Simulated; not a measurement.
**One shape, several levels: doublet GaF+**

Aim: a comparison of 3 runs (U-r2SCAN/def2-TZVPPD, UBHLYP/def2-TZVPPD, UCAM-B3LYP/def2-TZVPPD) of doublet GaF+. 

The results are computed with an electronic-structure code.

30 further runs of the same task are left out: 30 set aside as unsound or not needed.

## 1. The system as given

The species is GaF+ (2 atoms), meant as a doublet with charge +1. As SMILES of the parent species, `[F][Ga]`. The shape is that of a PBE0-D4/def2-TZVP optimisation. That shape belongs to the parent species and isn't relaxed for this state.

Bond lengths: F1–Ga2 1.787 Å.

## 2. A single-point energy at U-r2SCAN/def2-TZVPPD (run 1)

run.yaml reads:

```yaml
crystal:
  periodic: [false, false, false]
  atoms:
    - {symbol: F, position_ang: [0.000000, -0.000000, 0.006300]}
    - {symbol: Ga, position_ang: [-0.000000, 0.000000, 1.792850]}
basis:
  gaussian:
    orbitals: def2-TZVPPD.json
total_charge: 1
magnetization:
  spin_polarized: true
  initial_magnetization: 1
hamiltonian:
  xc: r2scan
accuracy: high
output: {orbitals: {seedname: orbitals}}
```

The basis set def2-TZVPPD is read from a file made from the Basis Set Exchange's data (not shown).

Command:

```console
$ dft run run.yaml --threads 1 --pin off --max-ram 3480MiB --events-out events.jsonl --progress --plain --runs-dir runs
```

The log of the run:

```text
Warning: RAYON_NUM_THREADS=1 ignored (pool sized by the plan → 1); use --threads N
Functional definition: r2SCAN
  name "r2SCAN"
  parameter k0 = 0.174
  parameter k1 = 0.065
  parameter a1 = 4.9479
  exchange = r2scan_x(k0 = k0, k1 = k1, a1 = a1)
  correlation = r2scan_c
1230 factors; integrals over basis functions are off by at most 4.6e-9 eV
mean field evaluation 1: about -55064.3614 eV, gradient 8.3e1 eV
mean field evaluation 2: about -54771.7824 eV, gradient 1.7e2 eV
mean field evaluation 4: about -55085.3874 eV, gradient 1.1e1 eV
mean field evaluation 8: about -55085.6667 eV, gradient 8.8e-2 eV
mean field evaluation 16: about -55085.6627 eV, gradient 7.1e-5 eV
mean field -55085.66272532 eV, -2024.3607667521 hartree, gradient 3.7e-8 eV, S^2 0.755221; 0 other end points of the search recorded, 0 dependent functions left out
reference -55085.66272920 eV, -2024.3607668949 hartree; 20, 19 occupied and 74, 75 virtual orbitals, 1230 factors
Total energy: -55085.66272920 eV, -2024.3607668949 hartree
```

It took 11 s on 1 thread of Arm Neoverse V2, shared host; peak memory 0.27 GiB.

## 3. A single-point energy at UBHLYP/def2-TZVPPD (run 2)

in.yaml reads:

```yaml
crystal:
  periodic: [false, false, false]
  atoms:
    - {symbol: F, position_ang: [0.000000, -0.000000, 0.006300]}
    - {symbol: Ga, position_ang: [-0.000000, 0.000000, 1.792850]}
basis:
  gaussian: {orbitals: def2-TZVPPD.json}
total_charge: 1
magnetization: {spin_polarized: true, initial_magnetization: 1}
hamiltonian: {xc: {name: BHLYP}}
accuracy: high
output: {orbitals: {seedname: orbitals}}
```

The basis set def2-TZVPPD is read from a file made from the Basis Set Exchange's data (not shown).

Command:

```console
$ dft run in.yaml --threads 1 --pin off --max-ram 3480MiB --events-out events.jsonl --progress --plain --runs-dir runs
```

The log of the run:

```text
Warning: RAYON_NUM_THREADS=1 ignored (pool sized by the plan → 1); use --threads N
Functional definition: BHLYP
  name "BHLYP"
  parameter a = 0.5
  exchange = (1 - a)*b88_x + a*exact_x
  correlation = lyp_c
1230 factors; integrals over basis functions are off by at most 4.6e-9 eV
mean field evaluation 1: about -55069.4113 eV, gradient 7.2e1 eV
mean field evaluation 2: about -54866.9222 eV, gradient 1.8e2 eV
mean field evaluation 4: about -55085.3993 eV, gradient 3.0e0 eV
mean field evaluation 8: about -55085.4981 eV, gradient 6.6e-1 eV
mean field evaluation 16: about -55085.5016 eV, gradient 2.0e-4 eV
mean field -55085.50160353 eV, -2024.3548456357 hartree, gradient 9.1e-8 eV, S^2 0.759488; 0 other end points of the search recorded, 0 dependent functions left out
reference -55085.50162511 eV, -2024.3548464286 hartree; 20, 19 occupied and 74, 75 virtual orbitals, 1230 factors
Total energy: -55085.50162511 eV, -2024.3548464286 hartree
```

Wall time 5.7 s (1 thread of Arm Neoverse V2, shared host); peak memory 0.28 GiB.

## 4. The energy at UCAM-B3LYP/def2-TZVPPD (run 3)

job.yaml reads:

```yaml
crystal:
  periodic: [false, false, false]
  atoms:
    - {symbol: F, position_ang: [0.000000, -0.000000, 0.006300]}
    - {symbol: Ga, position_ang: [-0.000000, 0.000000, 1.792850]}
basis:
  gaussian: {orbitals: def2-TZVPPD.json}
total_charge: 1
magnetization: {spin_polarized: true, initial_magnetization: 1}
hamiltonian: {xc: {name: CAM-B3LYP}}
accuracy: high
output: {orbitals: {seedname: orbitals}}
```

The basis set def2-TZVPPD is read from a file made from the Basis Set Exchange's data (not shown).

Command:

```console
$ dft run job.yaml --threads 1 --pin off --max-ram 3480MiB --events-out events.jsonl --progress --plain --runs-dir runs
```

The log of the run:

```text
Warning: RAYON_NUM_THREADS=1 ignored (pool sized by the plan → 1); use --threads N
Functional definition: CAM-B3LYP
  name "CAM-B3LYP"
  parameter alpha = 0.19
  parameter beta = 0.46
  parameter omega = 0.33/bohr
  parameter ac = 0.81
  exchange = (1 - alpha - beta)*b88_x + beta*b88_x_sr(omega) + alpha*exact_x + beta*exact_x_lr(omega)
  correlation = (1 - ac)*vwn5_c + ac*lyp_c
1230 factors; integrals over basis functions are off by at most 4.6e-9 eV
307 factors; integrals over basis functions are off by at most 1.9e-9 eV
mean field evaluation 1: about -55071.1081 eV, gradient 7.9e1 eV
mean field evaluation 2: about -54835.4820 eV, gradient 1.8e2 eV
mean field evaluation 4: about -55089.5203 eV, gradient 2.6e0 eV
mean field evaluation 8: about -55089.6290 eV, gradient 7.1e-1 eV
mean field evaluation 16: about -55089.6314 eV, gradient 1.7e-4 eV
mean field -55089.63139614 eV, -2024.5066127148 hartree, gradient 1.8e-8 eV, S^2 0.756044; 0 other end points of the search recorded, 0 dependent functions left out
reference -55089.63141110 eV, -2024.5066132645 hartree; 20, 19 occupied and 74, 75 virtual orbitals, 1230 factors
Total energy: -55089.63141110 eV, -2024.5066132645 hartree
```

Run time: 6.6 s. Hardware: 1 thread of Arm Neoverse V2, shared host; peak memory 0.32 GiB.

## 5. All runs side by side

```csv
run,level,energy (Eh),HOMO energy (eV),LUMO energy (eV),⟨S²⟩,wall time
1,U-r2SCAN/def2-TZVPPD,-2024.360767,-15.97,-13.68,0.755,11 s
2,UBHLYP/def2-TZVPPD,-2024.354846,-17.85,-12.19,0.759,5.7 s
3,UCAM-B3LYP/def2-TZVPPD,-2024.506613,-18.17,-12.23,0.756,6.6 s
```

## 6. What came out

| quantity | value |
| --- | --- |
| run 3: total energy | -2024.50661 Eh |
| run 3: HOMO energy (highest over α and β) | -18.17 eV |
| run 3: LUMO energy (lowest over α and β) | -12.23 eV |
| run 3: ⟨S²⟩ | 0.756 |

What this shows: Totals of different functionals can't be ranked against each other. All runs together took 23 s, the longest 11 s.
